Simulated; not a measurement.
# Bi: one candidate of a structure search, part 2 of 2

The task: take a trial cell of Bi to zero force and stress.

DFT PBE, scalar-relativistic, plane waves, PAW. Earlier steps stand in the parts before.

**5. Final relaxation**

The end of the coarse run is made exact in the group found at a tolerance of 0.06 Å and reduced to its primitive cell.

input.yaml

```yaml
crystal:
  lattice:
    - [3.2786392898, 0.0, 0.0]
    - [0.0, 3.2786392898, 0.0]
    - [0.0, 0.0, 3.2786392898]
  atoms:
    - { symbol: Bi, position: [0.5, 0.5, 0.5] }
basis:
  ecutwfc: 420
kpoints:
  mp_grid: { grid: [16, 16, 16] }
hamiltonian:
  xc: pbe
scf:
  occupations: { method: gaussian, width: 0.1 }
output:
  forces: true
  stress: true
  eigenvalues: true
relax:
  adjacent_minimum: "off"
  f_tol: 0.01
  max_steps: 80
  cell: { stress_tol: 0.05 }
```

Started as:

```console
$ dft run input.yaml --threads 1 --pin off --max-ram 2560MiB --backend cpu --events-out ev --progress --plain --runs-dir out
```

Standard output, cut to the lines that bear on the results:

```text
Warning: RAYON_NUM_THREADS=1 ignored (pool sized by the plan → 1); use --threads N
[...]
Pseudopotentials: kind: paw
Pseudopotential: Bi, paw, valence charge 15, recommended cutoff 420 eV (normal), Bi.paw
Functional definition: PBE
[...]
Crystal: 1 atoms, lattice volume = 35.244 Å³
Basis set: ecut = 420 eV, 739 PW (Γ), exchange–correlation on 48×48×48 points (8 copies of the dense FFT grid, shifted against one another)
Bands: 12, of which v1, the nominal top of the filled ones, is band 8 counted from 1 (7 counted from 0)
Symmetry: 48 space group operations
Space group: Pm-3m (ITA 221), of the structure as read, at distance tolerance 3.3e-5 Å
k-points: 165 of 4096
[...]
SCF iter   1: F=—  HF=-12396.504624 eV  |F-HF|=—  |Δ(HF+E_count)|=         —  Δρ=7.53e-4  dr2=2.13e-4  ethr=1.77e-3  ⟨swp⟩=5.5  Hψ=11336  notcnv=0
[...]
Fermi energy:    9.718239 eV
[...]
--- Forces (eV/Å), atoms counted from 1 ---
  atom   1  Bi     0.00000000    -0.00000000     0.00000000
[...]
--- Stress (GPa, compression-positive) ---
        0.038682      -0.000000      -0.000000
       -0.000000       0.038682      -0.000000
       -0.000000      -0.000000       0.038682
  P = ⅓ Tr σ = 0.0387 GPa (0.387 kbar)
--- Band table (eV; the first three rows and the last of 165) ---
  k-point 0: bands = ["-13.2011", "-13.2011", "-12.8998", "-12.8998", "-12.8998", "-3.2307", "12.8305", "12.8305", "12.8305", "15.9524", "17.4922", "17.4922"]
[...]
--- Relaxed structure (2 steps of the walk, 2 accepted, 1 SCFs on fresh bases) ---
  F+E_penalty+E_count = -12396.50408827 eV   max|allowed force component| = 0.000e0 eV/Å   (the final SCF, on the basis selected at the relaxed cell)
  cell:  # Å, volume = 35.1021 Å³
    - [3.2742433318782846, 1.6049416203226965e-35, -3.209883240645393e-35]
    - [1.6049416203226965e-35, 3.2742433318782846, 0.0]
    - [-3.209883240645393e-35, 0.0, 3.2742433318782846]
  atoms:
    - { symbol: Bi, position: [0.5, 0.5, 0.5] }
```

Run time: 26 s. Hardware: 1 thread of Intel Xeon at 2.50GHz (Skylake/Cascade Lake), shared host; peak memory 0.39 GiB.

Relaxation path:

| step | E - E(step 1) (eV/cell) | largest force component (eV/Å) | pressure (GPa) | volume (Å³) |
| --- | --- | --- | --- | --- |
| 1 | 0.0000 | 0.0000 | -0.15 | 35.24 |
| 2 | -0.0001 | 0.0000 | 0.04 | 35.10 |
| 3 | -0.0001 | 0.0000 | 0.04 | 35.10 |

Step 1 is the start. Step 3 repeats the geometry before it on a plane-wave basis chosen anew for that cell, so its energy need not be comparable with the rows above.

|  | before | after | change |
| --- | --- | --- | --- |
| a (Å) | 3.279 | 3.274 | -0.1 % |
| b (Å) | 3.279 | 3.274 | -0.1 % |
| c (Å) | 3.279 | 3.274 | -0.1 % |
| volume (Å³/atom) | 35.24 | 35.10 | -0.4 % |
| shortest distance (Å) | 3.279 | 3.274 | -0.1 % |
| space group (0.01 Å) | Pm-3m | Pm-3m | same |

The run keeps the 48 symmetry operations of the start, so it could not have lowered the symmetry.

**6. A further run, with the input changed**

input.yaml: that of step 5 with these lines changed.

```diff
@@ -15,6 +15,7 @@
   occupations: { method: gaussian, width: 0.1 }
+  max_iter: 2
 output:
   forces: true
+  eigenvalues: true
   stress: true
-  eigenvalues: true
 relax:
```

Started as:

```console
$ dft run input.yaml --threads 1 --pin off --max-ram 2560MiB --backend cpu --events-out ev --progress --plain --runs-dir out
```

Standard output:

```text
Warning: RAYON_NUM_THREADS=1 ignored (pool sized by the plan → 1); use --threads N
The last accepted step is kept in <dir> (removed where the run ends without a failure and the disk answers)
[... 8 set-up lines as earlier in the session ...]
Crystal: 1 atoms, lattice volume = 35.244 Å³
Basis set: ecut = 420 eV, 739 PW (Γ), exchange–correlation on 48×48×48 points (8 copies of the dense FFT grid, shifted against one another)
Bands: 12, of which v1, the nominal top of the filled ones, is band 8 counted from 1 (7 counted from 0)
[... 2 set-up lines as earlier in the session ...]
k-points: 165 of 4096
[... 6 set-up lines as earlier in the session ...]
SCF iter   1: F=—  HF=-12396.503882 eV  |F-HF|=—  |Δ(HF+E_count)|=         —  Δρ=8.44e-4  dr2=2.64e-4  ethr=1.77e-3  ⟨swp⟩=4.9  Hψ=23699  notcnv=0
preconditioner: auto → none  [metal: Δε(μ)=0.030 eV  Ē_g=23.692 eV  σ=0.100 eV  W_gap=0.17  n_scr=6 (ndim 8)  ℏωp=24.2 eV  f_vac=0.002  D(μ)=0.63/eV (n_scr^D=0)  sad-step TF]
SCF iter   2: F=—  HF=-12396.503972 eV  |F-HF|=—  |Δ(HF+E_count)|=   9.02e-5  Δρ=5.49e-4  dr2=1.32e-4  ethr=1.76e-6  ⟨swp⟩=2.6  Hψ=8491  notcnv=0
Error: did not converge after 2 iterations: dr2 = 1.32e-4 (threshold 1.00e-7), under the density mixer `msr1`, which `scf.mixing.algorithm: auto` chose by the deck's other keys (type `scf.mixing.algorithm: msr1` to keep it); raise `scf.max_iter`, which need not help a stalled SCF, or adjust the mixing (`scf.mixing`) or, under a smearing, its width (`scf.occupations.width`, in either direction: another width is another result); this SCF holds its density and magnetisation to the symmetry operations that it keeps, and cannot end on a state that breaks one of them: if the state sought breaks one, re-run with `crystal.symmetry.detect: false`, without `crystal.symmetry.time_reversal: true`, on a non-collinear deck whose state breaks time reversal, with `crystal.symmetry.time_reversal: false` beside it (there exact exchange or a DFT+U term alone can polarise the run; a magnetic state wants starting moments), where the deck allows it (that run may end on another state, and need not converge either); this run sums exchange and correlation on more points than the dense box has (`basis.xc_grid`), where a deck that converges on the dense box may not converge: try another level (where the key is left out runs that use forces, runs that use the stress, dielectric runs by a finite field, finite-displacement phonons, runs of phonons.displacement_patterns under a GGA or a meta-GGA, phonons by method: dfpt, dielectric runs by the response, runs on support functions, runs on PAW files under a meta-GGA or a hybrid on one, runs at kind: all_electron or under a hybrid on a GGA, runs under a text's formulas of a gradient, and runs on PAW files that evaluate rPW86 or Becke's exchange or LYP's correlation can take a finer level, which can go by the root key accuracy; a number is taken as typed), or, where it is served, `1`, the dense box, on which forces and the stress change with where the atoms sit on the grid; a lower level also moves a field's Born charges, by the response (dielectric, § Limitations, in the input reference) or by a finite field; under a meta-GGA, try another mixer (`scf.mixing.algorithm: anderson` or `broyden`); mind that the stability of the state on which such a run converges can go unchecked at the default of `scf.lower_state_search`; see `basis.xc_grid`, Limitations — the other mixer that `auto` picks from is left to try (`scf.mixing.algorithm: broyden`); it can need more iterations, either can converge an SCF that the other leaves open, and the two can end on different states; the input reference at `scf.mixing.algorithm` says more, and from which start to try it
```

Wall time 4.7 s (1 thread of Intel Xeon at 2.50GHz (Skylake/Cascade Lake), shared host); peak memory 0.34 GiB.

Residual by cycle in both runs. The quantity is the density residual dr2, in eV.

```
cycle  this run  step 5
    1    2.6e-4  2.1e-4
    2    1.3e-4  1.6e-4
    3         -  1.7e-5
    4         -  6.5e-6
    5         -  2.2e-6
    6         -  1.1e-8
```

**7. Reading the log**

After 2 cycles the loop was ended unconverged. The density residual dr2 fell from 2.6e-4 to 1.3e-4 eV (threshold 1.0e-7) and was still falling. Its numbers are not properties of the system.

The suspect setting: scf.max_iter is 2. The cap on SCF cycles is too low for this system: the loop was cut off before the input and output densities agreed.

What to do: delete scf.max_iter (the default then holds).

**8. Outcome**

This closing draws on all 2 parts. Changes of volume or cell count from the first structure of part 1.

| quantity | value |
| --- | --- |
| symmetry at the end (tolerance 0.05 Å) | space group Pm-3m (No. 221) |
| conventional cell | a = 3.274 Å, b = 3.274 Å, c = 3.274 Å, α = 90.00°, β = 90.00°, γ = 90.00° |
| volume | 35.10 Å³/atom |
| energy over the standard state | +0.05 eV/atom |
| gap on the mesh | none (metal) |

In words: The symmetry goes from space group P4/mmm (No. 123) to space group Pm-3m (No. 221), and the volume per atom shrinks by 14.8 % from the first guess. It lies above the element's standard state, so it is metastable at best. No finished test with a distortion of lower symmetry is shown, so the end may be a saddle point. The runs treat Bi without spin-orbit coupling.
